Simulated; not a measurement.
# SnSe (SMILES [Se][Sn]) at 6 levels

Wanted: a comparison of 6 runs (B3LYP/STO-3G, BLYP/STO-3G, UB3LYP/STO-3G, r2SCAN/STO-3G, CCSDT(Q)/STO-3G, UCCSD(T)/STO-3G) of SnSe. 

Program for the calculation: unnamed code.

57 further runs of the same task are left out: 19 that didn't finish, 38 set aside as unsound or not needed.

## Step 1: The structure to begin with

The species is SnSe (2 atoms), meant as a singlet with charge 0. As SMILES, `[Se][Sn]`. The Sn2–Se1 distance was set to 2.907 Å, away from the relaxed value.

Bond lengths: Se1–Sn2 2.907 Å.

## Step 2: The energy at B3LYP/STO-3G (run 1)

job.yaml reads:

```yaml
crystal:
  periodic: [false, false, false]
  atoms:
    - symbol: Se
      position_ang: [0.000000, -0.000000, -0.574790]
    - symbol: Sn
      position_ang: [-0.000000, 0.000000, 2.331810]
basis:
  gaussian:
    orbitals: STO-3G
hamiltonian:
  xc: {name: B3LYP}
accuracy: high
```

The run is started by

```console
$ dft run job.yaml --threads 1 --pin off --max-ram 3480MiB --events-out events.jsonl --progress --plain --runs-dir runs
```

What it wrote:

```text
Warning: RAYON_NUM_THREADS=1 ignored (pool sized by the plan → 1); use --threads N
Functional definition: B3LYP
  name "B3LYP"
  parameter a0 = 0.2
  parameter ax = 0.72
  parameter ac = 0.81
  exchange = (1 - a0 - ax)*slater_x + ax*b88_x + a0*exact_x
  correlation = (1 - ac)*vwn_rpa_c + ac*lyp_c
687 factors; integrals over basis functions are off by at most 1.6e-8 eV
mean field evaluation 1: about -226937.1199 eV, gradient 2.6e1 eV
mean field evaluation 2: about -226848.2647 eV, gradient 6.4e1 eV
mean field evaluation 4: about -226938.9997 eV, gradient 2.5e1 eV
mean field evaluation 8: about -226938.9948 eV, gradient 2.5e1 eV
mean field evaluation 16: about -226945.6893 eV, gradient 1.2e-8 eV
mean field -226945.68925807 eV, -8340.1002509208 hartree, gradient 1.2e-8 eV, S^2 0.000000; 0 other end points of the search recorded, 0 dependent functions left out
reference -226945.68928598 eV, -8340.1002519468 hartree; 42, 42 occupied and 3, 3 virtual orbitals, 687 factors
Total energy: -226945.68928598 eV, -8340.1002519468 hartree
```

Run time: 2.6 s. Hardware: 1 thread of Arm Neoverse V1, shared host; peak memory 0.14 GiB.

## Step 3: A single-point energy at BLYP/STO-3G (run 2)

run.yaml reads:

```yaml
crystal:
  periodic: [false, false, false]
  atoms:
    - {symbol: Se, position_ang: [0.000000, -0.000000, -0.574790]}
    - {symbol: Sn, position_ang: [-0.000000, 0.000000, 2.331810]}
basis:
  gaussian: {orbitals: STO-3G}
magnetization: {spin_polarized: false}
hamiltonian: {xc: {name: BLYP}}
accuracy: high
```

The run is started by

```console
$ dft run run.yaml --threads 1 --pin off --max-ram 3480MiB --events-out events.jsonl --progress --plain --runs-dir runs
```

What it wrote (excerpt; [...] marks lines left out):

```text
Warning: RAYON_NUM_THREADS=1 ignored (pool sized by the plan → 1); use --threads N
Functional definition: BLYP
  name "BLYP"
[...]
687 factors; integrals over basis functions are off by at most 1.6e-8 eV
[...]
mean field -226939.60542387 eV, -8339.8766741379 hartree, gradient 2.8e-9 eV, S^2 0.000000; 6 other end points of the search recorded, 0 dependent functions left out
reference -226939.60546215 eV, -8339.8766755444 hartree; 42, 42 occupied and 3, 3 virtual orbitals, 687 factors
Total energy: -226939.60546215 eV, -8339.8766755444 hartree
```

Wall time 5.4 s (1 thread of Arm Neoverse V1, shared host); peak memory 0.1 GiB.

Runs 3 to 5 aren't shown in full; the table further down has their settings and results.

## Step 4: The energy at UCCSD(T)/STO-3G (run 6)

in.yaml reads:

```yaml
crystal:
  periodic: [false, false, false]
  atoms:
    - {symbol: Se, position_ang: [0.000000, -0.000000, -0.574790]}
    - {symbol: Sn, position_ang: [-0.000000, 0.000000, 2.331810]}
basis:
  gaussian:
    orbitals: STO-3G
magnetization:
  spin_polarized: true
  initial_magnetization: 0
correlation:
  method: ccsd_t
  frozen_orbitals: {Se: 9, Sn: 18}
accuracy: high
scf:
  omitted_lower_state_checks: [cluster_reference, increment]
```

The run is started by

```console
$ dft run in.yaml --threads 1 --pin off --max-ram 3480MiB --events-out events.jsonl --progress --plain --runs-dir runs
```

What it wrote:

```text
Warning: RAYON_NUM_THREADS=1 ignored (pool sized by the plan → 1); use --threads N
[... 21 lines left out ...]
27 core orbitals not correlated: weight in the atoms' cores, before any rotation towards them, 1.000 or more for the frozen orbitals, at most 0.000 for the correlated occupied ones
[... 57 lines left out ...]
WARN: these amplitudes may be one of several solutions (largest doubles amplitude 0.51, level shift 0.00 eV)
Total energy: -226857.68156213 eV, -8336.8660277489 hartree
Checks for a lower state left out: cluster_reference, increment
```

Run time: 15 s. Hardware: 1 thread of Arm Neoverse V1, shared host; peak memory 0.17 GiB.

## Step 5: All runs side by side

```tsv
run	level	frozen core orbitals	energy (Eh)	wall time
1	B3LYP/STO-3G	–	-8340.100252	2.6 s
2	BLYP/STO-3G	–	-8339.876676	5.4 s
3	UB3LYP/STO-3G	–	-8340.102950	6.3 s
4	r2SCAN/STO-3G	–	-8340.391548	6.3 s
5	CCSDT(Q)/STO-3G	27	-8336.892002	4.8 s
6	UCCSD(T)/STO-3G	27	-8336.866028	15 s
```

## Step 6: What came out

| quantity | value |
| --- | --- |
| run 6: total energy | -8336.86603 Eh |
| run 6: correlation energy (27 core orbitals frozen) | -60.2 mEh |
| run 6: (T) correction | -4.72 mEh |
| run 6: ⟨S²⟩ of the reference determinant | 1.028 |
| run 6: T1 diagnostic | 0.089 |

**Reading.** Totals of different functionals can't be ranked against each other. In run 5 the log says that unrestricted orbitals would lower the reference, so the values rest on an unstable closed-shell determinant (other closed-shell runs at this shape may share the fault). In runs 1, 2, 3, 4, 5, 6 the basis is minimal, so the values are rough. In runs 1, 2, 3, 4, 5, 6 relativity is left out where basis or elements ask for it. Spin contamination of the reference: run 6 ⟨S²⟩ = 1.03, run 3 ⟨S²⟩ = 0.46. Where it is this large, the reference is a mixture of spin states, and values that rest on it are in doubt. All runs together took 40 s, the longest 15 s.
